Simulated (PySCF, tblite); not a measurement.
**C4H10O2SeSi: geometry, infrared bands and NMR shifts**

What infrared bands and NMR shifts should C4H10O2SeSi (`C=C(C)[Si](O)(O)[Se]C`) show?

Programs: tblite 0.8.0 and PySCF 2.14.0, with density-fitted response routines of our own. Each step states its level of theory. These are calculated values for one molecule in the gas phase, unless marked as measured. Atoms are numbered from 0 throughout.

**1. The molecule as given**

18 atoms, charge 0, multiplicity 1; geometry from: force field or distance geometry start.

Bonds of the start (Å): C0–C1 1.32, C1–C2 1.51, C1–Si3 1.86, Si3–O4 1.72, Si3–O5 1.72, Si3–Se6 2.28, Se6–C7 1.96, C0–H8 1.09, C0–H9 1.08, C2–H10 1.12, C2–H11 1.11, C2–H12 1.11, O4–H13 0.99, O5–H14 0.99, C7–H15 1.11, C7–H16 1.10, C7–H17 1.11.

**2. Optimising the geometry with GFN2-xTB**

Job settings and geometry (Å):

```
{"job": {"kind": "relax", "xc": "GFN2-xTB", "basis": "xTB"}, "charge": 0, "multiplicity": 1}
C     -1.406000     0.899800    -1.257700
C     -0.968800     0.451300    -0.092100
C     -1.135000     1.267200     1.164300
Si    -0.106700    -1.192500    -0.020300
O     -1.150500    -2.408500    -0.638600
O      0.303300    -1.600200     1.604000
Se     1.798000    -1.108900    -1.278300
C      2.549600     0.329700    -0.188400
H     -1.910300     1.860800    -1.322300
H     -1.293500     0.322700    -2.162600
H     -2.229500     1.427400     1.350700
H     -0.652500     2.253200     1.033900
H     -0.705200     0.774000     2.056700
H     -0.620700    -3.245800    -0.594300
H     -0.555600    -1.826400     2.038300
H      1.892200     1.224300    -0.243200
H      3.553200     0.584500    -0.572800
H      2.629100    -0.006300     0.864500
```

Run with:

```
$ OMP_NUM_THREADS=1 python probes_run.py task.json out
```

This one command runs all jobs of the session in turn.

Standard output:

```text
step      E/eV     max force
  0    -728.07953    2.493
  1    -728.31818    1.410
  2    -728.40019    0.837
  3    -728.41719    0.525
  4    -728.43698    0.440
  5    -728.44208    0.291
  6    -728.45065    0.290
  7    -728.46160    0.362
  8    -728.46992    0.262
  9    -728.47594    0.199
 10    -728.48031    0.163
 11    -728.48470    0.211
 12    -728.48933    0.207
 13    -728.49383    0.176
 14    -728.49764    0.123
 15    -728.50110    0.135
 16    -728.50436    0.148
 17    -728.50678    0.124
 18    -728.50827    0.083
 19    -728.50947    0.097
 20    -728.51079    0.134
 21    -728.51208    0.119
 22    -728.51311    0.093
 23    -728.51394    0.067
 24    -728.51479    0.093
 25    -728.51586    0.132
 26    -728.51703    0.114
 27    -728.51807    0.105
 28    -728.51884    0.112
 29    -728.51987    0.115
 30    -728.52112    0.132
 31    -728.52253    0.105
 32    -728.52380    0.101
 33    -728.52505    0.082
 34    -728.52611    0.157
 35    -728.52658    0.186
 36    -728.52794    0.199
 37    -728.52908    0.131
 38    -728.53096    0.141
 39    -728.53248    0.123
 40    -728.53412    0.145
 41    -728.53548    0.151
 42    -728.52531    0.980
 43    -728.53734    0.099
 44    -728.53862    0.095
 45    -728.51378    1.557
 46    -728.54231    0.118
 47    -728.54389    0.103
 48    -728.54330    0.657
 49    -728.54676    0.101
 50    -728.54780    0.121
 51    -728.54870    0.524
 52    -728.55085    0.180
 53    -728.55215    0.122
 54    -728.55577    0.099
 55    -728.55699    0.091
 56    -728.55987    0.100
 57    -728.56275    0.102
 58    -728.56507    0.237
 59    -728.56582    0.294
 60    -728.56845    0.092
 61    -728.56995    0.076
 62    -728.57244    0.067
 63    -728.57445    0.077
 64    -728.57686    0.183
 65    -728.57841    0.188
 66    -728.58053    0.102
 67    -728.58186    0.100
 68    -728.58371    0.089
 69    -728.58455    0.214
 70    -728.58647    0.109
 71    -728.58836    0.119
 72    -728.59146    0.181
 73    -728.59518    0.207
 74    -728.59895    0.130
 75    -728.60064    0.514
 76    -728.60499    0.142
 77    -728.60657    0.116
 78    -728.60934    0.144
 79    -728.61077    0.119
 80    -728.61341    0.110
 81    -728.61629    0.094
 82    -728.61743    0.097
 83    -728.61863    0.130
 84    -728.62041    0.168
 85    -728.62241    0.212
 86    -728.62464    0.130
 87    -728.62630    0.161
 88    -728.62804    0.119
 89    -728.62977    0.141
 90    -728.63156    0.095
 91    -728.63270    0.172
 92    -728.63381    0.072
 93    -728.63498    0.099
 94    -728.63772    0.148
 95    -728.63980    0.137
 96    -728.64238    0.125
 97    -728.64451    0.143
 98    -728.64202    0.530
 99    -728.64697    0.107
100    -728.64785    0.097
101    -728.64890    0.134
102    -728.64969    0.094
103    -728.65010    0.097
104    -728.65116    0.082
105    -728.65151    0.069
106    -728.65225    0.079
107    -728.65282    0.072
108    -728.65352    0.085
109    -728.65429    0.065
110    -728.65538    0.099
111    -728.65654    0.059
112    -728.65749    0.098
113    -728.65808    0.072
114    -728.65852    0.076
115    -728.65895    0.072
116    -728.65935    0.057
117    -728.65965    0.048
118    -728.65991    0.037
119    -728.66019    0.042
120    -728.66053    0.044
121    -728.66088    0.047
122    -728.66112    0.042
123    -728.66125    0.030
124    -728.66134    0.023
125    -728.66143    0.022
126    -728.66156    0.028
127    -728.66176    0.035
128    -728.66198    0.037
129    -728.66218    0.030
130    -728.66230    0.024
131    -728.66239    0.021
132    -728.66250    0.018
133    -728.66266    0.022
134    -728.66284    0.024
135    -728.66300    0.026
136    -728.66312    0.025
137    -728.66323    0.024
138    -728.66335    0.021
139    -728.66347    0.023
140    -728.66360    0.024
141    -728.66373    0.023
142    -728.66384    0.022
143    -728.66394    0.029
144    -728.66403    0.030
145    -728.66411    0.022
146    -728.66421    0.022
147    -728.66431    0.020
148    -728.66440    0.020
149    -728.66452    0.023
150    -728.66464    0.025
151    -728.66476    0.023
152    -728.66486    0.021
153    -728.66494    0.016
154    -728.66500    0.018
155    -728.66505    0.017
156    -728.66511    0.019
157    -728.66519    0.020
158    -728.66530    0.022
159    -728.66540    0.030
160    -728.66549    0.025
161    -728.66557    0.018
162    -728.66566    0.022
163    -728.66576    0.032
164    -728.66590    0.049
165    -728.66612    0.059
166    -728.66646    0.051
167    -728.66701    0.067
168    -728.66776    0.090
169    -728.66876    0.089
170    -728.66942    0.067
171    -728.66983    0.035
172    -728.67001    0.032
173    -728.67020    0.040
174    -728.67041    0.037
175    -728.67083    0.046
176    -728.67124    0.049
177    -728.67194    0.061
178    -728.67279    0.042
179    -728.67311    0.081
180    -728.67325    0.073
181    -728.67382    0.050
182    -728.67429    0.052
183    -728.67485    0.049
184    -728.67533    0.045
185    -728.67566    0.062
186    -728.67608    0.044
187    -728.67653    0.068
188    -728.67695    0.058
189    -728.67746    0.034
190    -728.67783    0.068
191    -728.67808    0.060
192    -728.67855    0.047
193    -728.67901    0.057
194    -728.67940    0.060
195    -728.67973    0.042
196    -728.67998    0.029
197    -728.68021    0.034
198    -728.68055    0.040
199    -728.68085    0.039
200    -728.68111    0.045
201    -728.68136    0.039
202    -728.68171    0.054
203    -728.68213    0.072
204    -728.68250    0.067
205    -728.68281    0.068
206    -728.68310    0.044
207    -728.68341    0.046
208    -728.68367    0.039
209    -728.68382    0.037
210    -728.68391    0.035
211    -728.68401    0.020
212    -728.68410    0.024
213    -728.68419    0.034
214    -728.68427    0.020
215    -728.68434    0.017
216    -728.68440    0.019
217    -728.68445    0.016
218    -728.68449    0.014
219    -728.68453    0.014
220    -728.68457    0.017
221    -728.68461    0.013
222    -728.68464    0.015
223    -728.68469    0.013
224    -728.68475    0.017
225    -728.68485    0.021
226    -728.68498    0.025
227    -728.68514    0.034
228    -728.68539    0.036
229    -728.68580    0.045
230    -728.68643    0.055
231    -728.68718    0.051
232    -728.68762    0.058
233    -728.68801    0.089
234    -728.68828    0.028
235    -728.68847    0.021
236    -728.68857    0.030
237    -728.68864    0.015
238    -728.68867    0.010
239    -728.68869    0.009
```

Along the way: (not every step is listed)

| step | energy from step 0 (eV) | largest force (eV/Å) |
| --- | --- | --- |
| 0 | 0.0000 | 2.4928 |
| 1 | -0.2387 | 1.4097 |
| 2 | -0.3207 | 0.8368 |
| 3 | -0.3377 | 0.5254 |
| 4 | -0.3574 | 0.4402 |
| 5 | -0.3626 | 0.2915 |
| 6 | -0.3711 | 0.2905 |
| 7 | -0.3821 | 0.3625 |
| 8 | -0.3904 | 0.2620 |
| 30 | -0.4416 | 0.1321 |
| 52 | -0.4713 | 0.1798 |
| 74 | -0.5194 | 0.1297 |
| 96 | -0.5629 | 0.1254 |
| 118 | -0.5804 | 0.0373 |
| 140 | -0.5841 | 0.0235 |
| 162 | -0.5861 | 0.0220 |
| 184 | -0.5958 | 0.0455 |
| 206 | -0.6036 | 0.0437 |
| 228 | -0.6059 | 0.0358 |
| 234 | -0.6087 | 0.0282 |
| 235 | -0.6089 | 0.0215 |
| 236 | -0.6090 | 0.0300 |
| 237 | -0.6091 | 0.0153 |
| 238 | -0.6091 | 0.0102 |
| 239 | -0.6092 | 0.0085 |

Distances of close pairs at the start and the end, largest changes first:

| bond | before (Å) | after (Å) | change (Å) |
| --- | --- | --- | --- |
| Si3–O5 | 1.724 | 1.619 | -0.105 |
| Si3–O4 | 1.718 | 1.629 | -0.089 |
| O4–H13 | 0.992 | 0.953 | -0.038 |
| C1–Si3 | 1.858 | 1.893 | +0.035 |
| O5–H14 | 0.989 | 0.955 | -0.034 |
| C2–H10 | 1.122 | 1.089 | -0.033 |
| C7–H15 | 1.112 | 1.086 | -0.026 |
| C7–H17 | 1.108 | 1.086 | -0.022 |

The end geometry stands in the next job.

**3. Harmonic vibrations with GFN2-xTB**

Job settings and geometry (Å):

```
{"job": {"kind": "ir", "xc": "GFN2-xTB", "basis": "xTB"}, "charge": 0, "multiplicity": 1}
C     -0.827101     1.233396    -1.151966
C     -0.973327     0.567642    -0.015715
C     -1.803239     1.091618     1.112904
Si    -0.155683    -1.115892     0.266942
O     -1.135299    -2.399160     0.051020
O      0.298618    -1.131382     1.820944
Se     1.645847    -1.421646    -1.129987
C      2.702569     0.088653    -0.475771
H     -1.299996     2.188516    -1.322581
H     -0.228078     0.851293    -1.963912
H     -2.608718     0.393296     1.333512
H     -2.228475     2.063886     0.873420
H     -1.191122     1.175735     2.008312
H     -1.369542    -2.678747    -0.829840
H      0.485982    -1.962038     2.252974
H      2.146838     1.006461    -0.642385
H      3.636570     0.104738    -1.030015
H      2.895397    -0.050051     0.583833
```

Standard output:

```text
mode    cm-1     km/mol
  1      30.4      0.94
  2      63.8      2.49
  3      90.0      3.54
  4     107.8      2.33
  5     122.0      0.22
  6     134.2      4.83
  7     154.9      0.96
  8     190.3     10.14
  9     192.9      1.44
 10     214.0     84.95
 11     241.0      9.33
 12     274.6     30.06
 13     302.8     91.82
 14     376.2     24.87
 15     401.9     23.94
 16     430.0    158.30
 17     570.6     14.35
 18     638.4     76.20
 19     691.9      4.10
 20     793.4    229.58
 21     823.3    203.43
 22     882.8    259.11
 23     898.4     14.55
 24     899.1      7.25
 25     916.4     20.18
 26     936.3    214.52
 27     964.9     13.08
 28    1015.7     24.50
 29    1041.6      1.59
 30    1220.5      8.56
 31    1289.4     18.75
 32    1394.8      3.11
 33    1420.2      2.25
 34    1437.2      4.45
 35    1439.3      4.58
 36    1469.8      5.75
 37    1484.5      7.84
 38    1690.8      1.85
 39    3013.1     21.55
 40    3017.9      7.67
 41    3025.3     40.23
 42    3027.8     10.28
 43    3031.3     14.34
 44    3033.7      9.21
 45    3072.6     26.61
 46    3094.1     58.44
 47    3644.0     34.30
 48    3676.5     35.63
```

Which atoms move in the most intense modes:

| cm⁻¹ | km/mol | atoms |
| --- | --- | --- |
| 214 | 85.0 | H14 26 %, O4 22 %, O5 21 % |
| 303 | 91.8 | H13 72 % |
| 430 | 158.3 | Si3 35 %, C1 33 % |
| 638 | 76.2 | Si3 26 %, C1 21 %, C2 14 %, C0 12 % |
| 793 | 229.6 | H14 65 %, O5 18 %, O4 13 % |
| 823 | 203.4 | H13 81 % |
| 883 | 259.1 | Si3 33 %, O4 32 %, H14 18 % |
| 936 | 214.5 | Si3 42 %, O5 31 %, O4 12 % |

**4. NMR shieldings: PBE0/pcSseg-1**

The job, as its differences from that of step 3:

```diff
@@ -1,2 +1,2 @@
-{"job": {"kind": "ir", "xc": "GFN2-xTB", "basis": "xTB"}, "charge": 0, "multiplicity": 1}
+{"job": {"kind": "nmr", "xc": "PBE0", "basis": "pcSseg-1"}, "charge": 0, "multiplicity": 1}
 C     -0.827101     1.233396    -1.151966
```

With the program's defaults for keys left out, this is: GIAO PBE0/pcSseg-1 NMR shielding, non-relativistic, gas phase.

Standard output:

```text
coarse grid: 69544 points
cycle   1  E = -2998.8035477759  dE = -7.392e-02  |g| = 1.179e+00  |ddm| = 3.984e+00
cycle   2  E = -2998.6133151168  dE =  1.902e-01  |g| = 1.472e+00  |ddm| = 1.800e+00
cycle   3  E = -2998.9827826481  dE = -3.695e-01  |g| = 2.132e-01  |ddm| = 1.332e+00
cycle   4  E = -2998.9908754320  dE = -8.093e-03  |g| = 5.052e-02  |ddm| = 2.226e-01
cycle   5  E = -2998.9914522526  dE = -5.768e-04  |g| = 1.767e-02  |ddm| = 5.783e-02
cycle   6  E = -2998.9915228487  dE = -7.060e-05  |g| = 5.830e-03  |ddm| = 2.001e-02
cycle   7  E = -2998.9915313311  dE = -8.482e-06  |g| = 1.458e-03  |ddm| = 5.936e-03
final grid: 145968 points
cycle   8  E = -2998.9914869349  dE =  6.716e-07  |g| = 2.257e-03  |ddm| = 4.148e-03
cycle   9  E = -2998.9914843167  dE =  2.618e-06  |g| = 3.903e-03  |ddm| = 5.123e-03
cycle  10  E = -2998.9914882337  dE = -3.917e-06  |g| = 2.677e-04  |ddm| = 3.276e-03
cycle  11  E = -2998.9914882514  dE = -1.776e-08  |g| = 3.586e-05  |ddm| = 2.784e-04
cycle  12  E = -2998.9914882517  dE = -2.219e-10  |g| = 7.581e-06  |ddm| = 3.076e-05
converged SCF energy = -2998.9914882517

GIAO shielding tensors (ppm)
atom      isotropic    diamagn.    paramagn.     s11        s22        s33       span
  0 C       49.355     255.100    -205.745    -66.337     64.520    149.883    216.220
  1 C       35.394     267.749    -232.355    -75.304     15.632    165.853    241.158
  2 C      161.883     245.849     -83.966    149.277    150.665    185.707     36.430
  3 Si     358.741     880.005    -521.264    317.563    376.549    382.111     64.548
  4 O      271.623     388.442    -116.819    245.407    274.027    295.436     50.029
  5 O      277.335     389.143    -111.808    259.544    266.943    305.519     45.975
  6 Se    2025.156    3005.245    -980.089   1838.807   1862.345   2374.317    535.511
  7 C      177.704     249.734     -72.030    165.859    174.117    193.137     27.279
  8 H       25.570      31.769      -6.199     22.785     25.138     28.787      6.001
  9 H       25.661      33.664      -8.004     22.164     24.379     30.439      8.275
 10 H       29.578      28.253       1.325     25.050     28.668     35.017      9.967
 11 H       29.869      29.536       0.333     25.782     28.328     35.498      9.716
 12 H       29.314      29.572      -0.258     24.304     29.643     33.994      9.690
 13 H       29.908      31.880      -1.972     21.727     25.516     42.481     20.753
 14 H       29.506      30.229      -0.723     22.099     23.266     43.154     21.055
 15 H       29.878      32.513      -2.635     23.004     29.157     37.473     14.469
 16 H       30.118      29.088       1.030     23.653     26.711     39.990     16.338
 17 H       29.562      30.604      -1.042     22.887     27.675     38.125     15.238
```

It took 64 s on 1 thread of Arm Neoverse V1, shared host; peak memory 0.95 GiB.

Shifts follow as δ = σ(reference) − σ, with reference shieldings (ppm) from runs at the same level and on the same kind of geometry: ¹H TMS 31.72, ¹³C TMS 186.9, ²⁹Si TMS 349.2, ¹⁷O H2O 336.1, ⁷⁷Se Me2Se 1758. The references are single molecules in the gas phase, so shifts against H2O, NH3, PH3, H3PO4 or CFCl3 are not on the usual liquid scales and can be off by tens of ppm. Atoms listed in one row are averaged.

| atoms | environment | σ (ppm) | δ (ppm) |
| --- | --- | --- | --- |
| C1 | fully substituted alkene carbon | 35.4 | 151.5 |
| C0 | terminal =CH2 carbon | 49.4 | 137.6 |
| C2 | allylic methyl carbon | 161.9 | 25.0 |
| C7 | methyl carbon bonded to Se | 177.7 | 9.2 |
| H8 | hydrogen on a terminal =CH2 carbon | 25.57 | 6.15 |
| H9 | hydrogen on a terminal =CH2 carbon | 25.66 | 6.06 |
| H10, H11, H12 | hydrogen on an allylic methyl carbon | 29.59 | 2.13 |
| H13, H14 | hydrogen on an oxygen bonded to Si | 29.71 | 2.01 |
| H15, H16, H17 | hydrogen on a methyl carbon bonded to Se | 29.85 | 1.86 |
| Si3 | silicon bonded to C, 2 O, Se | 358.7 | -9.6 |
| O4, O5 | oxygen bonded to Si, H | 274.5 | 61.6 |
| Se6 | selenium bonded to C, Si | 2025 | -267 |

Charges from the same density, by scheme (e):

| atoms | Mulliken | IAO | Hirshfeld | ESP fit |
| --- | --- | --- | --- | --- |
| C0 | -0.08 | -0.30 | -0.10 | -0.48 |
| C1 | -0.64 | -0.28 | -0.08 | 0.15 |
| C2 | -0.18 | -0.42 | -0.12 | -0.47 |
| Si3 | 1.26 | 1.30 | 0.43 | 0.58 |
| O4, O5 | -0.54 | -0.79 | -0.30 | -0.62 |
| Se6 | -0.48 | -0.17 | -0.09 | -0.26 |
| C7 | -0.34 | -0.53 | -0.13 | -0.39 |

Mayer bond orders: C0–C1 1.98, C1–C2 1.05, C1–Si3 0.79, Si3–O4 1.06, Si3–O5 1.06, Si3–Se6 0.88, Se6–C7 1.02.

The fields below are evaluated on a grid from the run's orbitals.

Frontier orbitals at PBE0/pcSseg-1, with the share of their density that lies nearest to each atom:

| orbital | energy (eV) | lies on |
| --- | --- | --- |
| HOMO | -6.41 | Se6 80 % |
| LUMO | -0.30 | C0, C1 about 23 % each; Si3 11 %; H8, H9 about 7 % each |

ELF in a plane through or near 5 of the atoms.

Ten even steps from '0' (0.00) to '9' (1.00):
```
0000000000000000000000000000
0000000000000000000000000000
0000000000000000000000000000
0000000000000000000000000000
0000000000003300000000000000
0000000010013421000000000000
0000000230015775100010000000
0000000122025653001999300000
0000000011122222005999700000
0000001353101266446999600000
0001687425200265781463000000
0007999618820266676997200000
0006999789960276315999500000
0001796279940264101999300000
0000000038600121100011000000
0000000000000000100000000000
0000000000000000000000000000
0000000000000000000000000000
0000000000000000000000000000
0000000000000000000000000000
```
The map spans 12.5 Å across and 10.5 Å up, centred on the molecule. Atoms in the plane (x, y in Å): C2 (2.2, -0.3), C7 (-2.7, -0.6), H10 (2.8, 0.5), H15 (-2.0, -1.5), H16 (-3.7, -1.0).

On the surface of density 0.002 e/bohr³ the electrostatic potential runs from -1.15 V near O5 to 2.33 V near H13.

**5. Outcome**

| quantity | value |
| --- | --- |
| strongest single infrared mode (GFN2-xTB) | 883 cm⁻¹, 259 km/mol |
| zero-point energy (GFN2-xTB) | 84.2 kcal/mol |
| ¹³C shifts against TMS (PBE0/pcSseg-1) | 151.5, 137.6, 25.0, 9.2 ppm |
| ¹H shifts against TMS (PBE0/pcSseg-1, means over atoms taken as alike) | 6.15, 6.06, 2.13, 2.01, 1.86 ppm |
| ²⁹Si shifts against TMS (PBE0/pcSseg-1) | -9.6 ppm |
| ¹⁷O shifts against H2O (PBE0/pcSseg-1, means over atoms taken as alike) | 61.6 ppm |
| ⁷⁷Se shifts against Me2Se (PBE0/pcSseg-1) | -267 ppm |
| surface potential, least and greatest | -1.15 V and 2.33 V |

Relaxing lowered the energy by 0.609 eV in 239 steps; the close pair that moved most is Si3–O5, from 1.724 to 1.619 Å. No mode is imaginary among the 48: a minimum at this level. The strongest single mode, at 883 cm⁻¹, is carried by Si3, O4, H14. Unscaled tight-binding wavenumbers are off by several per cent, some by more. Its intensities can rank the bands wrongly. C1 (fully substituted alkene carbon) lies farthest downfield among carbon, at 151.5 ppm; the olefinic region. At PBE0/pcSseg-1: The largest span, 536 ppm, is at Se6, where the paramagnetic term is -980 ppm. At PBE0/pcSseg-1, counted by nearest atom on the grid, the HOMO lies on Se6 80 %, the LUMO on C0, C1 about 23 % each; Si3 11 %. Spin-orbit coupling is left out, which matters for shieldings and couplings at and beside the heavy atoms.
